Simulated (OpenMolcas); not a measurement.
# Fe⁴⁺ among point charges: CASSCF and CASPT2 levels and susceptibility

How does a field of 4 point charges split the states of Fe⁴⁺, and what χT follows?

The numbers are computed with OpenMolcas 26.06 (state-averaged CASSCF and CASPT2, spin-orbit coupling by RASSI with atomic mean-field integrals), except any that are marked as measured or tabulated.

## 1. The atom as given

| Quantity | Value |
| --- | --- |
| Species | Fe⁴⁺ (iron, Z = 26, 22 electrons) |
| Basis | ANO-RCC-VDZP [5s4p2d1f], 34 functions |
| Scalar Hamiltonian | DKH2, point nucleus |
| Inactive shells | 1s 2s 2p 3s 3p |
| Active space | 4 electrons in 5 orbitals (3d) |
| Some configurations of this space | 3d4 |
| Orbitals | optimised for each spin and parity, averaged over all roots |

Outer shells as boxes (Hund's rule):

3d4
```
3d [↑ ][↑ ][↑ ][↑ ][  ]
```

The ion sits among 4 point charges of -0.75 e arranged as a tetrahedron (Td), 1.97 Å from the ion.

Each step is its own input file, run in one work folder so that later steps find the files of earlier ones. Labels, J, g values, rates, χT and fits are worked out afterwards by a script from the matrices that RASSI stores.

## 2. GATEWAY and SEWARD: basis and integrals

Input file a.inp:

```
&GATEWAY
Coord
1

Fe 0.0 0.0 0.0
Basis=ANO-RCC-VDZP
Group=NoSym
NoMove
AngMom=0.0 0.0 0.0
AMFI
XField
4 Angstrom 0
1.137380 1.137380 1.137380 -0.750000
1.137380 -1.137380 -1.137380 -0.750000
-1.137380 1.137380 -1.137380 -0.750000
-1.137380 -1.137380 1.137380 -0.750000
&SEWARD
```

Log:

```text
Basis set label: FE.ANO-RCC...5S4P2D1F.

      Electronic valence basis set:
      ------------------
      Associated Effective Charge  26.000000 au
      Associated Actual Charge     26.000000 au
      Nuclear Model: Point charge

      Shell  nPrim  nBasis  Cartesian Spherical Contaminant
         s      21       5        X
         p      15       4        X
         d      10       2                 X
         f       6       1                 X
                  Relativistic Douglas-Kroll-Hess integrals:
                    - DKH order of Hamiltonian: 2
                    - DKH order of Properties : 0
                  Atomic mean-field integrals
```

## 3. CASSCF: quintets, 5 roots

Input file a.inp:

```
&RASSCF
FileOrb=start.orb
Symmetry=1
Spin=5
nActEl=4 0 0
Inactive=9
Ras2=5
CIRoot=5 5 1
SDav=5
CIMx=300
Iter=120 100
PrWF=0.3
OrbListing=Nothing
MaxOrb=0
>>> COPY $Project.JobIph JOB001
```

start.orb holds the contracted functions of the basis, ordered by shell, or the orbitals of the step before.

Log (excerpt; [...] marks lines left out):

```text
[...]
      Number of active orbitals                  5
[...]
      Spin quantum number                      2.0
[...]
      Active orbitals                            5
[...]
      Number of CSFs                             5
      Number of root(s) required                 5
[...]
      Convergence after  8 iterations
[...]
      Natural orbitals and occupation numbers for root  1
      sym 1:  -0.000000   1.000000   1.000000   1.000000   1.000000
      Natural orbitals and occupation numbers for root  2
      sym 1:   1.000000  -0.000000   1.000000   1.000000   1.000000
      Natural orbitals and occupation numbers for root  3
      sym 1:   1.000000  -0.000000   1.000000   1.000000   1.000000
::    RASSCF root number  1 Total energy:  -1270.72203290
::    RASSCF root number  2 Total energy:  -1270.72203290
::    RASSCF root number  3 Total energy:  -1270.72203290
::    RASSCF root number  4 Total energy:  -1270.72031158
::    RASSCF root number  5 Total energy:  -1270.72031158
```

## 4. Reference wave functions, triplets, 45 roots

Input file a.inp:

```
&RASSCF
FileOrb=start.orb
Symmetry=1
Spin=3
nActEl=4 0 0
Inactive=9
Ras2=5
CIRoot=45 45 1
SDav=45
CIMx=300
Iter=120 100
PrWF=0.3
OrbListing=Nothing
MaxOrb=0
>>> COPY $Project.JobIph JOB002
```

Log (excerpt; [...] marks lines left out):

```text
[...]
      Number of active orbitals                  5
[...]
      Spin quantum number                      1.0
[...]
      Active orbitals                            5
[...]
      Number of CSFs                            45
      Number of root(s) required                45
[...]
      Convergence after  7 iterations
[...]
      Natural orbitals and occupation numbers for root  1
      sym 1:   0.595028   0.597674   1.180489   0.586329   1.040480
      Natural orbitals and occupation numbers for root  2
      sym 1:   0.595737   0.585806   1.031606   0.597770   1.189081
      Natural orbitals and occupation numbers for root  3
      sym 1:   1.145273   0.596455   0.589107   0.592587   1.076578
::    RASSCF root number  1 Total energy:  -1270.60107514
::    RASSCF root number  2 Total energy:  -1270.60107514
::    RASSCF root number  3 Total energy:  -1270.60107514
[...]
::    RASSCF root number 27 Total energy:  -1270.56773222
::    RASSCF root number 28 Total energy:  -1270.56773222
::    RASSCF root number 29 Total energy:  -1270.56773222
::    RASSCF root number 30 Total energy:  -1270.56724777
```

## 5. Reference wave functions, singlets, 50 roots

Input file a.inp:

```
&RASSCF
FileOrb=start.orb
Symmetry=1
Spin=1
nActEl=4 0 0
Inactive=9
Ras2=5
CIRoot=50 50 1
SDav=50
CIMx=300
Iter=120 100
PrWF=0.3
OrbListing=Nothing
MaxOrb=0
>>> COPY $Project.JobIph JOB003
```

Log (excerpt; [...] marks lines left out):

```text
[...]
      Number of active orbitals                  5
[...]
      Spin quantum number                      0.0
[...]
      Active orbitals                            5
[...]
      Number of CSFs                            50
      Number of root(s) required                50
[...]
      Convergence after  7 iterations
[...]
      Natural orbitals and occupation numbers for root  1
      sym 1:   1.387366   0.408423   0.408423   1.387366   0.408423
      Natural orbitals and occupation numbers for root  2
      sym 1:   1.222040   0.173059   0.678183   1.183109   0.743608
      Natural orbitals and occupation numbers for root  3
      sym 1:   1.088853   0.889641   0.461641   1.309599   0.250265
::    RASSCF root number  1 Total energy:  -1270.54140029
::    RASSCF root number  2 Total energy:  -1270.54087735
::    RASSCF root number  3 Total energy:  -1270.54087735
[...]
::    RASSCF root number 27 Total energy:  -1270.48129766
::    RASSCF root number 28 Total energy:  -1270.48129766
::    RASSCF root number 29 Total energy:  -1270.44546785
::    RASSCF root number 30 Total energy:  -1270.44514962
```

## 6. State interaction with spin-orbit coupling

Input file a.inp:

```
&RASSI
NrOfJobIphs=3 5 45 50
1 2 3 4 5
1 2 3 4 5 6 7 8 9 10 11 12 13 14 15 16 17 18 19 20 21 22 23 24 25 26 27
28 29 30 31 32 33 34 35 36 37 38 39 40 41 42 43 44 45
1 2 3 4 5 6 7 8 9 10 11 12 13 14 15 16 17 18 19 20 21 22 23 24 25 26 27
28 29 30 31 32 33 34 35 36 37 38 39 40 41 42 43 44 45 46 47 48 49 50
IphNames
JOB001
JOB002
JOB003
EJob
SpinOrbit
DIPRint=1.0
SOCoupling=1000.0
Subsets=2
Property=9
'ANGMOM' 1 'ANGMOM' 2 'ANGMOM' 3 'MLTPL  1' 1 'MLTPL  1' 2 'MLTPL  1' 3
'AMFI' 1 'AMFI' 2 'AMFI' 3
SOProperty=3
'ANGMOM' 1 'ANGMOM' 2 'ANGMOM' 3
```

Log (excerpt; [...] marks lines left out):

```text
SPIN-FREE ENERGIES:
  (Shifted by EMIN (a.u.) =      -1270.7220328999)
 SF State       Relative EMIN(au)   Rel lowest level(eV)    D:o, cm**(-1)      L_eff
     1             0.0000000000        0.0000000000              0.0000         2.0
     2             0.0000000000        0.0000000000              0.0000         2.0
     3             0.0000000000        0.0000000000              0.0000         2.0
     4             0.0017213224        0.0468395680            377.7866         2.0
     5             0.0017213224        0.0468395680            377.7866         2.0
     6             0.1209577566        3.2914282335          26547.1590         5.0
     7             0.1209577566        3.2914282335          26547.1590         5.0
     8             0.1209577566        3.2914282335          26547.1590         5.0
     9             0.1214628646        3.3051729237          26658.0174         5.0
    10             0.1214628646        3.3051729237          26658.0174         5.0
[...]
Eigenvalues of complex Hamiltonian:
   -----------------------------------
  (Shifted by EMIN (a.u.) =      -1270.7220328999)
 SO State       Relative EMIN(au)   Rel lowest level(eV)    D:o, cm**(-1)     J-value
     1            -0.0034473138        0.0000000000              0.0000         0.2
     2            -0.0027862940        0.0179872647            145.0771         0.8
     3            -0.0027862940        0.0179872647            145.0771         0.8
     4            -0.0027862940        0.0179872647            145.0771         0.9
     5            -0.0017094196        0.0472905113            381.4237         1.8
     6            -0.0017094196        0.0472905113            381.4237         1.5
     7            -0.0017094196        0.0472905113            381.4237         1.6
     8            -0.0011966868        0.0612426816            493.9555         1.5
     9            -0.0011966868        0.0612426816            493.9555         1.7
    10             0.0000534967        0.0952619062            768.3391         2.3
    11             0.0000534967        0.0952619062            768.3391         2.1
[...]
```

These steps: 26 s of run time, 1 thread, shared host.

States without spin-orbit coupling:

| state | degeneracy | E (cm-1) | free-ion L (%) |
| --- | --- | --- | --- |
| 5T2 | 3 | 0 | D (100) |
| 5E | 2 | 378 | D (100) |
| 3T1 | 3 | 26547 | H (99) |
| 3T2 | 3 | 26658 | H (100) |
| 3E | 2 | 26930 | H (100) |
| 3T1 | 3 | 26952 | H (99) |
| 3T1 | 3 | 29825 | P (94) |
| 3T1 | 3 | 30720 | F (94) |
| 3T2 | 3 | 30759 | F (99) |
| 3A2 | 1 | 30902 | F (100) |
| 3T2 | 3 | 33500 | G (100) |
| 3E | 2 | 33757 | G (100) |
| 3T1 | 3 | 33865 | G (99) |
| 3A1 | 1 | 33971 | G (100) |
| 1A1 | 1 | 39644 | I (96) |
| 1T1 | 3 | 39759 | I (98) |
| 1T2 | 3 | 39878 | I (100) |
| 1A2 | 1 | 40195 | I (100) |
| 1T2 | 3 | 40271 | I (100) |
| 1E | 2 | 40289 | I (99) |
| 1A1 | 1 | 41915 | G (96) |
| 1T1 | 3 | 42074 | G (98) |
| 1E | 2 | 42182 | G (99) |
| 1T2 | 3 | 42563 | G (99) |

With spin-orbit coupling:

```
E (cm-1)  Degeneracy  Label  2S+1
     0.0           1     A1     5
   145.1           3     T1     5
   381.4           3     T2     5
   494.0           2      E     5
   768.3           3     T1     5
   916.3           3     T2     5
    1114           1     A2     5
    1401           3     T2     5
    1469           2      E     5
    1492           3     T1     5
    1519           1     A1     5
   26871           1     A1     3
   26956           3     T1     3
   27009           2      E     3
   27258           3     T2     3
   27274           3     T1     3
   27295           3     T2     3
   27522           2      E     3
   27547           3     T1     3
   27592           2      E     3
   27604           3     T2     3
   27652           1     A2     3
   27893           3     T2     3
   27918           3     T1     3
```

The table of states holds 24 of 43 computed; the rest, higher up, is left out.

Powder χT (cm³ K/mol): 0.02 at 2 K, 0.04 at 5 K, 0.08 at 10 K, 0.15 at 20 K, 0.39 at 50 K, 0.71 at 100 K, 0.93 at 150 K, 1.10 at 200 K, 1.25 at 250 K, 1.39 at 300 K.

(Part 1 of 2 ends here.)

Timing: of two timed runs behind this, the shorter needed 6.7 s of wall time and the longer 26 s, on one thread (processor not recorded).
